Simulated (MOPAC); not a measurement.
# AlBH2SO (SMILES S[B]1[O][AlH]1): PM6-D3H4 (COSMO methanol), part 2 of 2

MOPAC 23.2.5.

## (3) The doublet anion

The input, mol.xyz:

```xyz
6
AlBH2OS properties
S     -0.727190    -0.048170    -2.055390
B      0.005670    -0.126410    -0.435740
O      1.014870    -0.691750     0.136290
Al     0.208910     0.266320     1.515670
H     -1.736620     0.765030    -1.740120
H      1.234360    -0.165020     2.579290
```

The input, job.mop:

```
PRTINT UHF BONDS DENSITY 1SCF BONDS EPS=32.6 CHARGE=-1 PM6-D3H4 AUX(PRECISION=9) THREADS=1
AlBH2OS properties

S    0.000000  1    0.000000  1    0.000000  1     0   0   0
B    1.779458  1    0.000000  1    0.000000  1     1   0   0
O    1.290470  1  138.142338  1    0.000000  1     2   1   0
Al   1.862836  1   76.382901  1  180.002412  1     3   2   1
H    1.334031  1   97.084360  1  180.098049  1     1   2   3
H    1.539120  1   94.549279  1  180.296850  1     4   3   2
```

The run is started by

```
$ obabel mol.xyz -omopin -xk "PRTINT UHF BONDS DENSITY 1SCF BONDS EPS=32.6 CHARGE=-1 PM6-D3H4 AUX(PRECISION=9) THREADS=1" -O job.mop
$ mopac job.mop
```

job.out:

```text
MOPAC v23.2.5
PM6-D3H4 CALCULATION RESULTS

 *  PM6-D3H4   - CORRECT DISPERSION AND HYDROGEN BOND TERMS USING THE D3H4 METHOD
 *  UHF        - UNRESTRICTED HARTREE-FOCK CALCULATION
 *
 *
 *
 *                 CHARGE ON SYSTEM = -1
 *
 *
 *
 *  EPS=32.6   - USE COSMO IMPLICIT SOLVATION MODEL
 *  1SCF       - DO 1 SCF AND THEN STOP
 *  THREADS=1  - MULTI-THREADING NOT USED
 *  PRTINT     - INTERATOMIC DISTANCES TO BE PRINTED
 *  AUX        - OUTPUT AUXILIARY INFORMATION
 *  DENSITY    - FINAL DENSITY MATRIX TO BE PRINTED
 *  BONDS      - FINAL BOND-ORDER MATRIX TO BE PRINTED
PRTINT UHF BONDS DENSITY 1SCF BONDS EPS=32.6 CHARGE=-1 PM6-D3H4 AUX(PRECISION=9) THREADS=1
 AlBH2OS properties

  ATOM    CHEMICAL      BOND LENGTH      BOND ANGLE     TWIST ANGLE
 NUMBER    SYMBOL       (ANGSTROMS)      (DEGREES)       (DEGREES)
   (I)                     NA:I           NB:NA:I       NC:NB:NA:I       NA    NB    NC
     1       S          0.00000000  *    0.0000000  *    0.0000000  *     0     0     0
     2       B          1.77945800  *    0.0000000  *    0.0000000  *     1     0     0
     3       O          1.29047000  *  138.1423380  *    0.0000000  *     2     1     0
     4      Al          1.86283600  *   76.3829010  * -179.9975880  *     3     2     1
     5       H          1.33403100  *   97.0843600  * -179.9019510  *     1     2     3
     6       H          1.53912000  *   94.5492790  * -179.7031500  *     4     3     2

          CARTESIAN COORDINATES

    NO.       ATOM           X           Y           Z

     1         S          0.0000      0.0000      0.0000
     2         B          1.7795      0.0000      0.0000
     3         O          2.7406      0.8611      0.0000
     4        Al          3.6221     -0.7800     -0.0001
     5         H         -0.1645     -1.3238      0.0023
     6         H          5.0314     -0.1616      0.0079

           Empirical Formula: H2 O S B Al  =     6 atoms

      MOLECULAR POINT GROUP   :   Cs

          UHF CALCULATION, NO. OF ALPHA ELECTRONS =   11
                           NO. OF BETA  ELECTRONS =   10

            INTERATOMIC DISTANCES

                  S  1       B  2       O  3      Al  4       H  5       H  6
 ------------------------------------------------------------------------------
     S    1   0.000000
     B    2   1.779458   0.000000
     O    3   2.872704   1.290470   0.000000
    Al    4   3.705085   2.000886   1.862836   0.000000
     H    5   1.334031   2.351945   3.635082   3.825437   0.000000
     H    6   5.034043   3.256006   2.508759   1.539120   5.324380   0.000000

 -------------------------------------------------------------------------------
 PRTINT UHF BONDS DENSITY 1SCF BONDS EPS=32.6 CHARGE=-1 PM6-D3H4 AUX(PRECISION=9) THREADS=1
 AlBH2OS properties

     1SCF WAS SPECIFIED, SO BFGS WAS NOT USED
     SCF FIELD WAS ACHIEVED

                              PM6-D3H4 CALCULATION

          FINAL HEAT OF FORMATION =       -119.11399 KCAL/MOL =    -498.37294 KJ/MOL
          VAN DER WAALS AREA      =        122.66 SQUARE ANGSTROMS

          DIELECTRIC ENERGY       =         -2.98774 EV
          COSMO AREA              =        122.66 SQUARE ANGSTROMS
          COSMO VOLUME            =        111.61 CUBIC ANGSTROMS

          IONIZATION POTENTIAL    =          7.398681 EV
          ALPHA SOMO LUMO (EV)    =         -7.399  0.666
          BETA  SOMO LUMO (EV)    =         -7.882  0.428
          NO. OF ALPHA ELECTRONS  =         11
          NO. OF BETA  ELECTRONS  =         10
          MOLECULAR WEIGHT        =         87.8667         POINT GROUP:  Cs

          MOLECULAR DIMENSIONS (Angstroms)

            Atom       Atom       Distance
            H     6    H     5     5.32438
           Al     4    O     3     1.79394
            H     6    O     3     0.00624

          SCF CALCULATIONS        =          2

          WALL-CLOCK TIME         =      0.066 SECONDS
          COMPUTATION TIME        =      0.070 SECONDS

  ATOM    CHEMICAL      BOND LENGTH      BOND ANGLE     TWIST ANGLE
 NUMBER    SYMBOL       (ANGSTROMS)      (DEGREES)       (DEGREES)
   (I)                     NA:I           NB:NA:I       NC:NB:NA:I       NA    NB    NC
     1       S          0.00000000  *    0.0000000  *    0.0000000  *     0     0     0
     2       B          1.77945800  *    0.0000000  *    0.0000000  *     1     0     0
     3       O          1.29047000  *  138.1423380  *    0.0000000  *     2     1     0
     4      Al          1.86283600  *   76.3829010  * -179.9975880  *     3     2     1
     5       H          1.33403100  *   97.0843600  * -179.9019510  *     1     2     3
     6       H          1.53912000  *   94.5492790  * -179.7031500  *     4     3     2

                             CARTESIAN COORDINATES

   1    S        0.000000000     0.000000000     0.000000000
   2    B        1.779458000     0.000000000     0.000000000
   3    O        2.740606288     0.861107885     0.000000000
   4   Al        3.622052915    -0.779992296    -0.000076216
   5    H       -0.164526838    -1.323844589     0.002265468
   6    H        5.031443701    -0.161570823     0.007852621

            INTERATOMIC DISTANCES

                  S  1       B  2       O  3      Al  4       H  5       H  6
 ------------------------------------------------------------------------------
     S    1   0.000000
     B    2   1.779458   0.000000
     O    3   2.872704   1.290470   0.000000
    Al    4   3.705085   2.000886   1.862836   0.000000
     H    5   1.334031   2.351945   3.635082   3.825437   0.000000
     H    6   5.034043   3.256006   2.508759   1.539120   5.324380   0.000000

           Empirical Formula: H2 O S B Al  =     6 atoms

      MOLECULAR POINT GROUP   :   Cs

          ALPHA EIGENVALUES
 -30.83692 -29.89578 -16.62584 -15.86238 -13.45755 -12.45516 -11.49320 -10.48240
  -8.25233  -7.97564  -7.39868   0.66608   1.05847   2.07697   3.07677   3.74825
   5.10300   6.02013   6.36013  15.99637  16.31462  16.42533  17.65552 115.43835
 115.53086 115.69984 116.68124 117.13106

           BETA EIGENVALUES
 -30.29975 -29.95024 -16.66078 -15.82947 -13.50420 -12.39412 -11.06970 -10.25814
  -7.97176  -7.88158   0.42835   1.07074   2.13734   3.09963   3.70330   5.07582
   5.43365   6.39194  17.25850  17.41974  17.55042  18.30406  19.66983 115.55256
 115.65151 115.81057 116.83842 117.28038

              NET ATOMIC CHARGES AND DIPOLE CONTRIBUTIONS

  ATOM NO.   TYPE          CHARGE      No. of ELECS.   s-Pop       p-Pop       d-Pop
    1          S          -1.082988        7.0830     1.93018     4.38098     0.77184
    2          B           0.300895        2.6991     1.08239     1.61672
    3          O          -0.530177        6.5302     1.79007     4.74011
    4         Al           0.121481        2.8785     1.38402     1.46781     0.02669
    5          H           0.275442        0.7246     0.72456
    6          H          -0.084654        1.0847     1.08465
 DIPOLE           X         Y         Z       TOTAL
 POINT-CHG.     4.502    -4.813     0.000     6.590
 HYBRID         1.548     0.620     0.002     1.668
 SUM            6.050    -4.193     0.002     7.361

                     DENSITY MATRIX IS

               S  S  1   PX  S  1   PY  S  1   PZ  S  1   X2  S  1   XZ  S  1
 ------------------------------------------------------------------------------
  S  S    1   1.930176
 PX  S    1  -0.121084   1.207676
 PY  S    1   0.158659   0.056392   1.305687
 PZ  S    1  -0.000206   0.000201   0.000732   1.867613
 X2  S    1  -0.007244  -0.224346  -0.015381   0.000219   0.754781
 XZ  S    1  -0.000000   0.000056   0.000058   0.015418  -0.000088   0.000305
 Z2  S    1   0.019221  -0.031068   0.053851   0.000012   0.013459  -0.000000
 YZ  S    1  -0.000001  -0.000449   0.000095  -0.021494   0.001266  -0.000179
 XY  S    1   0.004416   0.017974   0.000796  -0.000015  -0.098057   0.000011
  S  B    2   0.077301   0.649166  -0.098229  -0.000030   0.240637  -0.000018
 PX  B    2  -0.180059  -0.532735   0.017861  -0.000131  -0.151670   0.000006
 PY  B    2   0.049325  -0.097103   0.199658   0.000124  -0.072354   0.000009
 PZ  B    2  -0.000013  -0.000136   0.000475   0.456497  -0.000161   0.010899
  S  O    3   0.013355   0.009576  -0.024410   0.000014   0.000012   0.000000
 PX  O    3   0.029551   0.100792   0.025861   0.000007   0.023696   0.000005
 PY  O    3  -0.028334   0.065394  -0.027863  -0.000055   0.039778  -0.000003
 PZ  O    3   0.000074  -0.000050  -0.000076  -0.193920  -0.000014   0.015396
  S Al    4   0.033912  -0.118672   0.084100   0.000200  -0.060941   0.000001
 PX Al    4  -0.015323   0.033741  -0.027102  -0.000035   0.022476  -0.000011
 PY Al    4  -0.007150   0.137162  -0.050882  -0.000080   0.052494  -0.000007
 PZ Al    4  -0.000187   0.000569  -0.000504   0.010380   0.000361   0.003414
 X2 Al    4   0.008038   0.023012  -0.016388  -0.000007   0.005852  -0.000001
 XZ Al    4  -0.000009   0.000046  -0.000038  -0.018167   0.000024  -0.000681
 Z2 Al    4  -0.007165  -0.018486   0.007726   0.000003  -0.003848   0.000001
 YZ Al    4  -0.000002   0.000021  -0.000010   0.000615   0.000008   0.000716
 XY Al    4  -0.006174  -0.003279  -0.008065  -0.000005   0.001299  -0.000001
  S  H    5   0.222266  -0.067173  -0.889767   0.001210  -0.195139  -0.000004
  S  H    6  -0.012571   0.074730  -0.047320  -0.000124   0.032563  -0.000010

              Z2  S  1   YZ  S  1   XY  S  1    S  B  2   PX  B  2   PY  B  2
 ------------------------------------------------------------------------------
 Z2  S    1   0.003323
 YZ  S    1   0.000030   0.000250
 XY  S    1  -0.001562  -0.000164   0.013176
  S  B    2  -0.018767   0.000342  -0.038507   1.082389
 PX  B    2   0.011901  -0.000211   0.023892  -0.097855   0.644356
 PY  B    2   0.008009  -0.000100   0.023175  -0.110980   0.069032   0.572387
 PZ  B    2   0.000020  -0.005299   0.000023  -0.000344   0.000164  -0.000035
  S  O    3   0.000789   0.000002   0.003562   0.194304   0.287915   0.326639
 PX  O    3   0.006014   0.000053  -0.018914  -0.374269  -0.168019  -0.559970
 PY  O    3  -0.004166   0.000055  -0.008290  -0.263515  -0.410967  -0.086454
 PZ  O    3   0.000004   0.002126  -0.000011   0.000197   0.000250  -0.000498
  S Al    4   0.007034  -0.000085  -0.001483   0.291819   0.381711  -0.385378
 PX Al    4  -0.002598   0.000032   0.005685  -0.276899  -0.245535   0.314861
 PY Al    4  -0.002692   0.000081  -0.003715  -0.052444  -0.070094   0.165949
 PZ Al    4  -0.000032  -0.000140  -0.000013  -0.000276  -0.000815   0.001293
 X2 Al    4  -0.001459   0.000006  -0.000797   0.046191  -0.010106  -0.005769
 XZ Al    4  -0.000002   0.000212  -0.000000  -0.000015  -0.000054   0.000103
 Z2 Al    4   0.000552  -0.000005   0.000585  -0.031157  -0.009762  -0.004713
 YZ Al    4  -0.000001  -0.000011   0.000000  -0.000003  -0.000011   0.000038
 XY Al    4  -0.000298   0.000002  -0.000240  -0.046971  -0.037725  -0.013838
  S  H    5  -0.036778  -0.000427   0.027994  -0.020633   0.034000  -0.084140
  S  H    6  -0.003350   0.000047   0.000069  -0.025594  -0.074295   0.158011

              PZ  B  2    S  O  3   PX  O  3   PY  O  3   PZ  O  3    S Al  4
 ------------------------------------------------------------------------------
 PZ  B    2   0.399973
  S  O    3   0.000010   1.790068
 PX  O    3   0.000124   0.167747   1.548607
 PY  O    3   0.000002   0.253905  -0.022324   1.527313
 PZ  O    3   0.641062   0.000049  -0.000031   0.000207   1.664188
  S Al    4  -0.000181   0.010698   0.110180   0.038648  -0.000193   1.384024
 PX Al    4  -0.000261  -0.067827  -0.115358   0.177388  -0.000764  -0.054091
 PY Al    4  -0.000116   0.195820   0.376307  -0.601932  -0.000441  -0.364543
 PZ Al    4   0.137275  -0.000109  -0.000349  -0.000899   0.320640  -0.000303
 X2 Al    4  -0.000015  -0.057872  -0.059260  -0.002987   0.000030   0.048263
 XZ Al    4  -0.025946  -0.000009  -0.000002  -0.000031  -0.049462   0.000324
 Z2 Al    4   0.000012  -0.050356  -0.016448   0.031081   0.000005  -0.032701
 YZ Al    4   0.028940   0.000001  -0.000010  -0.000020   0.068684   0.000129
 XY Al    4  -0.000004  -0.073015   0.019031   0.051879  -0.000017   0.017541
  S  H    5   0.000148   0.020520  -0.063969  -0.002699  -0.000161  -0.039636
  S  H    6  -0.000149  -0.014008  -0.007634  -0.053823  -0.000194   0.534387

              PX Al  4   PY Al  4   PZ Al  4   X2 Al  4   XZ Al  4   Z2 Al  4
 ------------------------------------------------------------------------------
 PX Al    4   0.767587
 PY Al    4   0.246606   0.637186
 PZ Al    4   0.003085   0.001903   0.063032
 X2 Al    4   0.019241  -0.023466   0.000106   0.007635
 XZ Al    4   0.000478   0.000164  -0.010148   0.000024   0.001781
 Z2 Al    4  -0.014887  -0.028885  -0.000136  -0.000587  -0.000025   0.004646
 YZ Al    4   0.000194   0.000066   0.013458   0.000013  -0.002153  -0.000012
 XY Al    4   0.058067  -0.009413   0.000177   0.002969   0.000035   0.001661
  S  H    5   0.019554   0.010326   0.000238   0.010947   0.000003  -0.004362
  S  H    6   0.767087   0.257121   0.003591   0.041782   0.000651  -0.042152

              YZ Al  4   XY Al  4    S  H  5    S  H  6
 ------------------------------------------------------
 YZ Al    4   0.002875
 XY Al    4   0.000015   0.009752
  S  H    5   0.000004   0.004111   0.724558
  S  H    6   0.000303   0.057319   0.024091   1.084654

          ATOMIC ORBITAL ELECTRON POPULATIONS

     Atom    s        px        py        pz      x^2-y^2     xz        z^2       yz        xy
    1  S   1.93018   1.20768   1.30569   1.86761   0.75478   0.00030   0.00332   0.00025   0.01318
    2  B   1.08239   0.64436   0.57239   0.39997
    3  O   1.79007   1.54861   1.52731   1.66419
    4 Al   1.38402   0.76759   0.63719   0.06303   0.00764   0.00178   0.00465   0.00288   0.00975
    5  H   0.72456
    6  H   1.08465

                    (SZ)    =    0.500000
                    (S**2)  =    0.756741

          ATOMIC ORBITAL SPIN POPULATIONS

    Atom   Total    s     px     py     pz   x^2-y^2  xz     z^2    yz     xy
         Atomic
    1  S  0.9151  0.005  0.129  0.015  0.005  0.748 -0.000  0.000  0.000  0.012
    2  B  0.0571  0.043  0.011  0.004  0.000
    3  O -0.0242 -0.001 -0.005 -0.013 -0.005
    4 Al  0.0350  0.015 -0.005  0.025  0.000 -0.000  0.000  0.000 -0.000 -0.000
    5  H  0.0072  0.007
    6  H  0.0098  0.010

          BONDING CONTRIBUTION OF EACH ALPHA M.O.

  0.2427  0.6401  0.5323  0.6177  0.6026  0.9022  0.8338  0.6657  0.4696  0.1852
  0.3016 -1.0600 -0.2898 -0.4895 -0.8605 -0.6123 -0.8504 -0.8428 -0.9332 -0.0098
 -0.0000 -0.0012 -0.0013 -0.0075 -0.0065 -0.0010 -0.0093 -0.0184

          BONDING CONTRIBUTION OF EACH BETA  M.O.

  0.3259  0.5809  0.5383  0.6082  0.5885  0.9032  0.8582  0.7056  0.7013  0.2002
 -1.0931 -0.2855 -0.4948 -0.8499 -0.6276 -0.8957 -0.7666 -0.9283 -0.0076 -0.0000
 -0.0011 -0.0013 -0.0168 -0.0077 -0.0067 -0.0007 -0.0087 -0.0183

            (VALENCIES)   BOND ORDERS

     1  S     (3.002)     2  B 1.130     5  H 0.908     3  O 0.060     4 Al 0.056

     2  B     (3.271)     3  O 1.400     1  S 1.130     4 Al 0.695     6  H 0.032

     3  O     (2.169)     2  B 1.400     4 Al 0.753     1  S 0.060

     4 Al     (2.430)     6  H 0.970     3  O 0.753     2  B 0.695     1  S 0.056

     5  H     (0.924)     1  S 0.908

     6  H     (0.993)     4 Al 0.970     2  B 0.032

 *                    *
 * JOB ENDED NORMALLY *
 *                    *

 TOTAL JOB TIME:             0.07 SECONDS

 == MOPAC DONE ==
```

It took 0.1 s on 1 thread of Arm Neoverse N1, shared host.

Atomic charges (e):

```csv
atom,program's own
S1,-1.083
B2,+0.301
O3,-0.530
Al4,+0.121
H5,+0.275
H6,-0.085
```

## (4) Outcome

What follows sums up all 2 parts.

Level: PM6-D3H4 (COSMO methanol).

| quantity | value |
| --- | --- |
| singlet AlBH2SO: dipole moment | 3.99 D |
| singlet AlBH2SO: HOMO energy | -8.40 eV |
| singlet AlBH2SO: LUMO energy | -0.87 eV |
| singlet AlBH2SO: HOMO–LUMO gap | 7.53 eV |
| singlet AlBH2SO: heat of formation | -26.1 kcal/mol |
| doublet anion: HOMO energy (over α and β) | -7.40 eV |
| doublet anion: LUMO energy (over α and β) | 0.43 eV |
| doublet anion: heat of formation | -119.1 kcal/mol |
| doublet anion: ⟨S²⟩ | 0.757 |
| vertical electron affinity (to the doublet anion) | 4.034 eV |

At fixed nuclei the extra electron is bound by 4.03 eV (389 kJ/mol). A minimal valence basis can't be trusted even for the sign of an electron affinity.
